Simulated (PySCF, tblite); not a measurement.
# C7H13Al: infrared bands, NMR shifts, electronic excitations and core binding energies in gas and solvents, part 2 of 3

tblite 0.8.0 and PySCF 2.14.0. Atoms count from 0. Earlier steps stand in the parts before.

## Step 6: Ultraviolet spectrum: CAM-B3LYP/def2-SVPD

Job settings and geometry (Å):

```
{"job": {"kind": "uv", "xc": "CAM-B3LYP", "basis": "def2-SVPD", "ip": true, "dynamic": true}, "charge": 0, "multiplicity": 1}
C     -1.703090    -1.695265     0.563182
C     -1.844809    -0.231457     0.512525
C     -1.893127     0.525101    -0.621272
C     -1.851330     2.017543    -0.646485
Al     0.052932    -1.161792    -0.234759
C      1.536211    -0.469080     0.815030
C      2.470856     0.569526     0.220946
C      2.966969    -0.815949     0.447131
H     -2.294152    -2.245664    -0.181260
H     -1.781496    -2.129933     1.564157
H     -1.685772     0.311817     1.455532
H     -2.074449     0.021072    -1.580529
H     -1.633720     2.431690     0.349203
H     -2.814095     2.435795    -0.986309
H     -1.083657     2.388364    -1.344633
H      0.211170    -1.409749    -1.798159
H      1.376515    -0.349905     1.894422
H      2.839690     1.361776     0.879461
H      2.305535     0.900485    -0.810267
H      3.149290    -1.451480    -0.426556
H      3.679292    -0.980634     1.261093
```

Level: TDDFT CAM-B3LYP/def2-SVPD, vertical, gas phase, core orbitals frozen in the response.

The log of the run:

```text
coarse grid: 17288 points
cycle   1  E = -516.3806770669  dE =  9.728e-01  |g| = 3.866e-01  |ddm| = 7.139e+00
cycle   2  E = -516.3999154297  dE = -1.924e-02  |g| = 3.157e-01  |ddm| = 1.243e+00
cycle   3  E = -516.4259552019  dE = -2.604e-02  |g| = 4.404e-02  |ddm| = 5.552e-01
cycle   4  E = -516.4264243610  dE = -4.692e-04  |g| = 2.074e-02  |ddm| = 1.262e-01
cycle   5  E = -516.4265325064  dE = -1.081e-04  |g| = 5.217e-03  |ddm| = 4.472e-02
cycle   6  E = -516.4265395166  dE = -7.010e-06  |g| = 1.434e-03  |ddm| = 1.250e-02
final grid: 160184 points
cycle   7  E = -516.5195762575  dE = -4.260e-05  |g| = 4.195e-03  |ddm| = 1.099e-01
cycle   8  E = -516.5195765682  dE = -3.107e-07  |g| = 4.188e-03  |ddm| = 1.596e-02
cycle   9  E = -516.5195810942  dE = -4.526e-06  |g| = 3.513e-04  |ddm| = 6.408e-03
cycle  10  E = -516.5195811133  dE = -1.911e-08  |g| = 2.399e-04  |ddm| = 1.078e-03
cycle  11  E = -516.5195811287  dE = -1.545e-08  |g| = 3.476e-05  |ddm| = 5.073e-04
cycle  12  E = -516.5195811290  dE = -3.215e-10  |g| = 1.149e-05  |ddm| = 8.606e-05
converged SCF energy = -516.5195811290

Static polarisability (au): isotropic 110.719, principal 94.545 111.817 125.795

Singlet excitations
state   eV       nm        f      main configurations
  1   5.4205    228.7   0.21349   H->L 0.84, H->L+1 0.10
  2   5.8832    210.7   0.09035   H->L+1 0.66, H->L+2 0.14, H->L 0.10
  3   6.2117    199.6   0.00497   H->L+2 0.58, H->L+1 0.14, H->L+3 0.14
  4   6.4302    192.8   0.00957   H-1->L 0.73, H-1->L+1 0.09
  5   6.6469    186.5   0.00311   H->L+3 0.49, H->L+4 0.25, H->L+5 0.11
  6   6.7712    183.1   0.01381   H->L+4 0.56, H->L+2 0.13, H->L+3 0.09
  7   6.9925    177.3   0.03697   H-1->L+1 0.68, H-1->L 0.15
  8   7.2368    171.3   0.00114   H-1->L+2 0.21, H->L+5 0.20, H->L+6 0.10
  9   7.2575    170.8   0.04422   H->L+6 0.47, H->L+8 0.16, H-2->L 0.13
 10   7.3128    169.5   0.03729   H-2->L 0.46, H-1->L+2 0.16

Triplet excitations (Tamm-Dancoff, eV): 3.7495 5.3473 6.0676 6.0943
Vertical ionisation energy (delta-SCF) = 8.2901 eV
```

It took 4.6 min on 1 thread of Arm Neoverse V2, shared host; peak memory 1.4 GiB.

The orbitals next to the gap, with their largest atomic shares:

| orbital | eV | atoms |
| --- | --- | --- |
| HOMO−3 | -9.74 | C6 20 %, C5 20 %, H15 14 % |
| HOMO−2 | -9.55 | C5 27 %, C7 20 %, H15 11 % |
| HOMO−1 | -8.78 | C5 32 %, Al4 16 %, C7 15 % |
| HOMO | -7.68 | C0 29 %, C2 21 %, C1 14 % |
| LUMO | 0.64 | Al4 25 %, C2 21 %, C1 16 % |
| LUMO+1 | 0.96 | Al4 42 %, C1 12 %, H15 7 % |
| LUMO+2 | 1.20 | Al4 21 %, C3 18 %, C1 7 % |

With each of the 10 states as a Gaussian band of 0.4 eV half-width at 1/e, the curve within the window shown has maxima at 226 nm (ε 9,800), 173 nm (ε 4,600) L/(mol cm). Beyond the last state computed it falls off for lack of states. The curve at chosen wavelengths:

nm, ε (L/mol/cm) and a bar:
```
      163       1835 ###
      167       3399 ########
      171       4432 ############
      174       4517 ############
      178       3891 ##########
      182       2955 #######
      186       2164 ####
      189       1805 ###
      193       1726 ###
      197       2136 ####
      201       2989 #######
      204       3839 ##########
      208       5123 ##############
      212       6478 ###################
      216       7813 #######################
      219       8708 ##########################
      223       9558 #############################
      227       9772 ##############################
      231       9220 ############################
      234       8356 #########################
      238       6815 ####################
      242       5133 ##############
      246       3589 #########
      249       2622 ######
      253       1632 ##
      257        959
```

Further results of this job:

| property | computed |
| --- | --- |
| dipole moment (D) | 1.44 |
| polarisability (Å³) | 16.41 |
| HOMO–LUMO gap (eV) | 8.31 |
| −ε(HOMO) (eV) | 7.68 |
| C6 with itself (au) | 4523 |

## Step 7: Core-electron binding energies: SCAN, X2C

Same as in step 6 but for these lines:

```diff
@@ -1,2 +1,2 @@
-{"job": {"kind": "uv", "xc": "CAM-B3LYP", "basis": "def2-SVPD", "ip": true, "dynamic": true}, "charge": 0, "multiplicity": 1}
+{"job": {"kind": "xps"}, "charge": 0, "multiplicity": 1}
 C     -1.703090    -1.695265     0.563182
```

Level: delta-SCF UKS SCAN, pcX-2 on the ionised atom, pcseg-1 elsewhere, spin-free X2C.

The log of the run:

```text
ground state, core basis on atom 0 (C), 212 functions
  cycle   1  E = -517.11704660  |g| = 6.56e-01
  cycle   2  E = -517.00694548  |g| = 9.00e-01
  cycle   3  E = -517.23733142  |g| = 8.10e-02
  cycle   4  E = -517.23841613  |g| = 5.66e-02
  cycle   5  E = -517.23924305  |g| = 1.90e-02
  cycle   6  E = -517.23933717  |g| = 6.93e-03
  cycle   7  E = -517.23934907  |g| = 1.47e-03
  cycle   8  E = -517.23935003  |g| = 6.82e-04
  cycle   9  E = -517.23934938  |g| = 1.04e-04
  E(ground) = -517.28653106 Eh
hole in C 1s of atom 0
  cycle   1  E = -506.01185280  |g| = 1.51e+00
  cycle   2  E = -505.16862656  |g| = 1.90e+00
  cycle   3  E = -506.48899514  |g| = 4.60e-01
  cycle   4  E = -506.51924920  |g| = 3.73e-01
  cycle   5  E = -506.59786792  |g| = 6.14e-02
  cycle   6  E = -506.59922000  |g| = 2.70e-02
  cycle   7  E = -506.59960440  |g| = 7.40e-03
  cycle   8  E = -506.59963667  |g| = 3.55e-03
  cycle   9  E = -506.59964345  |g| = 1.50e-03
  cycle  10  E = -506.59964595  |g| = 7.36e-04
  cycle  11  E = -506.59964546  |g| = 3.02e-04
  E(ion) = -506.64609053 Eh   <S^2> = 0.7694   hole on atom = 1.000   binding energy = 289.541 eV
ground state, core basis on atom 1 (C), 212 functions
  cycle   1  E = -517.23995878  |g| = 5.88e-02
  cycle   2  E = -517.23985963  |g| = 2.86e-02
  cycle   3  E = -517.23987107  |g| = 2.75e-02
  cycle   4  E = -517.24005475  |g| = 5.60e-03
  cycle   5  E = -517.24006343  |g| = 8.60e-04
  cycle   6  E = -517.24006540  |g| = 2.31e-04
  E(ground) = -517.28724178 Eh
hole in C 1s of atom 1
  cycle   1  E = -505.96644140  |g| = 1.52e+00
  cycle   2  E = -503.61064505  |g| = 2.34e+00
  cycle   3  E = -506.19259304  |g| = 7.56e-01
  cycle   4  E = -506.45869476  |g| = 4.28e-01
  cycle   5  E = -506.51110500  |g| = 2.71e-01
  cycle   6  E = -506.55134860  |g| = 8.40e-02
  cycle   7  E = -506.55554240  |g| = 1.65e-02
  cycle   8  E = -506.55586813  |g| = 9.31e-03
  cycle   9  E = -506.55601284  |g| = 6.85e-03
  cycle  10  E = -506.55613689  |g| = 4.80e-03
  cycle  11  E = -506.55620204  |g| = 3.26e-03
  cycle  12  E = -506.55622169  |g| = 1.24e-03
  cycle  13  E = -506.55622332  |g| = 4.94e-04
  E(ion) = -506.60250176 Eh   <S^2> = 0.8324   hole on atom = 1.000   binding energy = 290.747 eV
ground state, core basis on atom 2 (C), 212 functions
  cycle   1  E = -517.23952104  |g| = 6.04e-02
  cycle   2  E = -517.23907456  |g| = 4.76e-02
  cycle   3  E = -517.23920619  |g| = 4.14e-02
  cycle   4  E = -517.23966148  |g| = 8.10e-03
  cycle   5  E = -517.23968061  |g| = 7.13e-04
  cycle   6  E = -517.23968151  |g| = 2.56e-04
  E(ground) = -517.28679767 Eh
hole in C 1s of atom 2
  cycle   1  E = -505.97763836  |g| = 1.52e+00
  cycle   2  E = -504.13707149  |g| = 2.27e+00
  cycle   3  E = -506.36831102  |g| = 5.88e-01
  cycle   4  E = -506.50213080  |g| = 3.77e-01
  cycle   5  E = -506.57498381  |g| = 9.79e-02
  cycle   6  E = -506.57873855  |g| = 3.06e-02
  cycle   7  E = -506.57919942  |g| = 1.27e-02
  cycle   8  E = -506.57929412  |g| = 5.44e-03
  cycle   9  E = -506.57931525  |g| = 3.03e-03
  cycle  10  E = -506.57932247  |g| = 1.21e-03
  cycle  11  E = -506.57932502  |g| = 5.67e-04
  cycle  12  E = -506.57932419  |g| = 2.57e-04
  E(ion) = -506.62593569 Eh   <S^2> = 0.7870   hole on atom = 1.000   binding energy = 290.097 eV
ground state, core basis on atom 3 (C), 212 functions
  cycle   1  E = -517.23648658  |g| = 5.80e-02
  cycle   2  E = -517.23630858  |g| = 3.12e-02
  cycle   3  E = -517.23616342  |g| = 3.78e-02
  cycle   4  E = -517.23656042  |g| = 7.84e-03
  cycle   5  E = -517.23657742  |g| = 3.12e-04
  E(ground) = -517.28375490 Eh
hole in C 1s of atom 3
  cycle   1  E = -505.98625549  |g| = 1.50e+00
  cycle   2  E = -504.27348145  |g| = 2.16e+00
  cycle   3  E = -506.32987295  |g| = 5.87e-01
  cycle   4  E = -506.42443742  |g| = 4.68e-01
  cycle   5  E = -506.54183175  |g| = 1.23e-01
  cycle   6  E = -506.54750918  |g| = 6.31e-02
  cycle   7  E = -506.54976690  |g| = 1.30e-02
  cycle   8  E = -506.54985875  |g| = 6.46e-03
  cycle   9  E = -506.54988481  |g| = 2.29e-03
  cycle  10  E = -506.54989193  |g| = 1.50e-03
  cycle  11  E = -506.54989525  |g| = 7.60e-04
  cycle  12  E = -506.54989561  |g| = 4.74e-04
  E(ion) = -506.59626902 Eh   <S^2> = 0.7683   hole on atom = 1.000   binding energy = 290.821 eV
ground state, core basis on atom 4 (Al), 223 functions
  cycle   1  E = -517.30878448  |g| = 2.41e-01
  cycle   2  E = -517.30882940  |g| = 4.42e-02
  cycle   3  E = -517.30873324  |g| = 3.83e-02
  cycle   4  E = -517.30897283  |g| = 1.68e-02
  cycle   5  E = -517.30905312  |g| = 2.75e-03
  cycle   6  E = -517.30905503  |g| = 4.45e-04
  E(ground) = -517.31988239 Eh
hole in Al 1s of atom 4
  cycle   1  E = -458.74970468  |g| = 3.98e+00
  cycle   2  E = -458.69792783  |g| = 2.12e+00
  cycle   3  E = -459.26185446  |g| = 8.42e-01
  cycle   4  E = -459.65423576  |g| = 4.29e-01
  cycle   5  E = -459.75451649  |g| = 1.73e-01
  cycle   6  E = -459.76959116  |g| = 6.14e-02
  cycle   7  E = -459.77136268  |g| = 2.46e-02
  cycle   8  E = -459.77169034  |g| = 6.19e-03
  cycle   9  E = -459.77170494  |g| = 3.53e-03
  cycle  10  E = -459.77171202  |g| = 9.28e-04
  cycle  11  E = -459.77171303  |g| = 4.96e-04
  E(ion) = -459.78597017 Eh   <S^2> = 0.7526   hole on atom = 1.000   binding energy = 1565.577 eV
hole in Al 2p of atom 4
  cycle   1  E = -514.08578825  |g| = 1.08e+00
  cycle   2  E = -513.85392882  |g| = 1.09e+00
  cycle   3  E = -514.29545695  |g| = 3.50e-01
  cycle   4  E = -514.37211862  |g| = 1.33e-01
  cycle   5  E = -514.37985417  |g| = 6.79e-02
  cycle   6  E = -514.38227059  |g| = 2.22e-02
  cycle   7  E = -514.38253055  |g| = 8.29e-03
  cycle   8  E = -514.38256859  |g| = 3.29e-03
  cycle   9  E = -514.38257600  |g| = 1.42e-03
  cycle  10  E = -514.38257846  |g| = 9.33e-04
  cycle  11  E = -514.38258167  |g| = 7.01e-04
  cycle  12  E = -514.38258451  |g| = 4.78e-04
  E(ion) = -514.39998548 Eh   <S^2> = 0.7558   hole on atom = 1.003   binding energy = 79.454 eV
  2p3/2 = 79.045 eV   2p1/2 = 79.574 eV
ground state, core basis on atom 5 (C), 212 functions
  cycle   1  E = -517.23959843  |g| = 5.83e-02
  cycle   2  E = -517.23957100  |g| = 1.98e-02
  cycle   3  E = -517.23951240  |g| = 2.44e-02
  cycle   4  E = -517.23966554  |g| = 4.81e-03
  cycle   5  E = -517.23967229  |g| = 1.31e-03
  cycle   6  E = -517.23967103  |g| = 2.28e-04
  E(ground) = -517.28704222 Eh
hole in C 1s of atom 5
  cycle   1  E = -506.01774344  |g| = 1.52e+00
  cycle   2  E = -505.05501455  |g| = 2.00e+00
  cycle   3  E = -506.53832349  |g| = 3.84e-01
  cycle   4  E = -506.58958895  |g| = 1.72e-01
  cycle   5  E = -506.60427894  |g| = 6.96e-02
  cycle   6  E = -506.60666426  |g| = 2.53e-02
  cycle   7  E = -506.60697932  |g| = 1.14e-02
  cycle   8  E = -506.60705584  |g| = 4.28e-03
  cycle   9  E = -506.60706636  |g| = 1.98e-03
  cycle  10  E = -506.60707169  |g| = 7.47e-04
  cycle  11  E = -506.60707052  |g| = 3.01e-04
  E(ion) = -506.65320838 Eh   <S^2> = 0.7723   hole on atom = 1.000   binding energy = 289.361 eV
ground state, core basis on atom 6 (C), 212 functions
  cycle   1  E = -517.23881456  |g| = 5.71e-02
  cycle   2  E = -517.23875096  |g| = 2.15e-02
  cycle   3  E = -517.23869520  |g| = 2.58e-02
  cycle   4  E = -517.23886726  |g| = 2.97e-03
  cycle   5  E = -517.23886838  |g| = 6.69e-04
  cycle   6  E = -517.23886921  |g| = 1.16e-04
  E(ground) = -517.28584729 Eh
hole in C 1s of atom 6
  cycle   1  E = -505.99822236  |g| = 1.51e+00
  cycle   2  E = -504.50621137  |g| = 2.18e+00
  cycle   3  E = -506.44837660  |g| = 4.70e-01
  cycle   4  E = -506.51307837  |g| = 3.16e-01
  cycle   5  E = -506.56846952  |g| = 1.01e-01
  cycle   6  E = -506.57331334  |g| = 3.08e-02
  cycle   7  E = -506.57370568  |g| = 1.56e-02
  cycle   8  E = -506.57383979  |g| = 6.11e-03
  cycle   9  E = -506.57386634  |g| = 2.40e-03
  cycle  10  E = -506.57387008  |g| = 1.22e-03
  cycle  11  E = -506.57387132  |g| = 3.84e-04
  E(ion) = -506.61965739 Eh   <S^2> = 0.7714   hole on atom = 1.000   binding energy = 290.242 eV
ground state, core basis on atom 7 (C), 212 functions
  cycle   1  E = -517.23887067  |g| = 5.80e-02
  cycle   2  E = -517.23878086  |g| = 2.63e-02
  cycle   3  E = -517.23878905  |g| = 2.54e-02
  cycle   4  E = -517.23895592  |g| = 1.89e-03
  cycle   5  E = -517.23895689  |g| = 8.24e-04
  cycle   6  E = -517.23895750  |g| = 1.07e-04
  E(ground) = -517.28585974 Eh
hole in C 1s of atom 7
  cycle   1  E = -505.99796327  |g| = 1.51e+00
  cycle   2  E = -503.85629956  |g| = 2.33e+00
  cycle   3  E = -506.39824306  |g| = 5.36e-01
  cycle   4  E = -506.51115107  |g| = 3.17e-01
  cycle   5  E = -506.56550294  |g| = 1.16e-01
  cycle   6  E = -506.57255848  |g| = 2.84e-02
  cycle   7  E = -506.57300131  |g| = 1.34e-02
  cycle   8  E = -506.57308438  |g| = 7.44e-03
  cycle   9  E = -506.57311584  |g| = 3.00e-03
  cycle  10  E = -506.57312177  |g| = 1.52e-03
  cycle  11  E = -506.57312450  |g| = 4.56e-04
  E(ion) = -506.61905445 Eh   <S^2> = 0.7718   hole on atom = 1.000   binding energy = 290.259 eV
```

Run time: 2.5 min. Hardware: 1 thread of Arm Neoverse V2, shared host; peak memory 0.67 GiB.

Binding energies by hole, beside the orbital energy of the ground state; the difference holds orbital relaxation and, for a density functional, its self-interaction error:

```
       hole  stands for  ΔSCF (eV; 2p as the shell's mean)  −ε (eV)   ⟨S²⟩
  C1s on C0          C0                             289.54    273.2  0.769
  C1s on C1          C1                             290.75    274.4  0.832
  C1s on C2          C2                             290.10    274.1  0.787
  C1s on C3          C3                             290.82    273.8  0.768
Al1s on Al4         Al4                            1565.58   1517.4  0.753
Al2p on Al4         Al4                              79.22     70.0  0.756
  C1s on C5          C5                             289.36    273.0  0.772
  C1s on C6          C6                             290.24    273.5  0.771
  C1s on C7          C7                             290.26    273.5  0.772
```

With the spin-orbit splitting: Al4 2p3/2 79.05, 2p1/2 79.57 eV. The table gives each 2p level as the mean over the whole 2p shell (two parts 2p3/2, one part 2p1/2), which differs a little from the single hole in the log.

## Step 8: NMR shieldings: PBE0/pcSseg-1 in acetone

Same as in step 7 but for these lines:

```diff
@@ -1,2 +1,2 @@
-{"job": {"kind": "xps"}, "charge": 0, "multiplicity": 1}
+{"job": {"kind": "nmr", "xc": "PBE0", "basis": "pcSseg-1", "solvent": "acetone", "pop": true}, "charge": 0, "multiplicity": 1}
 C     -1.703090    -1.695265     0.563182
```

Method: GIAO PBE0/pcSseg-1 NMR shielding, non-relativistic, IEF-PCM acetone.

The log of the run:

```text
coarse grid: 17288 points
cycle   1  E = -516.3423627702  dE =  7.821e-01  |g| = 4.839e-01  |ddm| = 4.001e+00
cycle   2  E = -516.3276884732  dE =  1.467e-02  |g| = 5.502e-01  |ddm| = 8.954e-01
cycle   3  E = -516.4079399931  dE = -8.025e-02  |g| = 4.042e-02  |ddm| = 4.952e-01
cycle   4  E = -516.4081757437  dE = -2.358e-04  |g| = 2.528e-02  |ddm| = 5.317e-02
cycle   5  E = -516.4083323973  dE = -1.567e-04  |g| = 6.556e-03  |ddm| = 2.555e-02
cycle   6  E = -516.4083419886  dE = -9.591e-06  |g| = 2.396e-03  |ddm| = 6.884e-03
final grid: 160184 points
cycle   7  E = -516.4561981976  dE = -3.777e-05  |g| = 9.879e-03  |ddm| = 3.250e-02
cycle   8  E = -516.4561843145  dE =  1.388e-05  |g| = 1.239e-02  |ddm| = 1.871e-02
cycle   9  E = -516.4562242167  dE = -3.990e-05  |g| = 1.075e-03  |ddm| = 1.036e-02
cycle  10  E = -516.4562244931  dE = -2.764e-07  |g| = 2.616e-04  |ddm| = 1.061e-03
cycle  11  E = -516.4562245095  dE = -1.637e-08  |g| = 7.866e-05  |ddm| = 2.816e-04
cycle  12  E = -516.4562245108  dE = -1.358e-09  |g| = 2.418e-05  |ddm| = 8.232e-05
cycle  13  E = -516.4562245110  dE = -1.520e-10  |g| = 3.432e-06  |ddm| = 2.604e-05
converged SCF energy = -516.4562245110

GIAO shielding tensors (ppm)
atom      isotropic    diamagn.    paramagn.     s11        s22        s33       span
  0 C      164.321     256.395     -92.074    139.615    166.968    186.380     46.765
  1 C       46.621     262.554    -215.933    -54.945     45.638    149.170    204.114
  2 C       59.573     262.847    -203.274    -39.927     64.344    154.302    194.229
  3 C      163.776     248.122     -84.346    150.372    155.249    185.708     35.336
  4 Al     446.234     798.871    -352.637    356.731    375.765    606.206    249.474
  5 C      197.574     250.755     -53.180    158.348    190.360    244.015     85.668
  6 C      184.005     250.229     -66.224    155.791    176.104    220.118     64.327
  7 C      184.318     256.487     -72.168    157.247    174.902    220.805     63.558
  8 H       29.534      30.893      -1.359     25.169     26.358     37.076     11.908
  9 H       29.282      31.043      -1.761     25.881     26.356     35.610      9.729
 10 H       24.990      35.077     -10.087     22.678     25.651     26.641      3.963
 11 H       25.787      33.965      -8.178     22.894     24.121     30.346      7.452
 12 H       29.336      31.245      -1.909     26.257     28.617     33.135      6.878
 13 H       29.110      26.902       2.209     24.785     26.415     36.131     11.346
 14 H       29.146      30.892      -1.747     24.713     27.956     34.769     10.055
 15 H       28.495      32.129      -3.634     24.290     26.968     34.227      9.936
 16 H       32.637      32.813      -0.176     25.113     29.223     43.576     18.463
 17 H       30.719      30.337       0.383     25.181     25.925     41.051     15.870
 18 H       31.139      31.977      -0.839     25.357     28.167     39.891     14.534
 19 H       31.132      31.349      -0.217     24.763     28.137     40.495     15.732
 20 H       30.724      29.945       0.779     24.509     26.268     41.394     16.885
```

Run time: 37 s. Hardware: 1 thread of Arm Neoverse V2, shared host; peak memory 1.3 GiB.

In short: δ C1 138.8, C2 125.9, C3 21.7, C0 21.1, H10 6.25, H11 5.45 ppm.

[end of part 2 of 3]
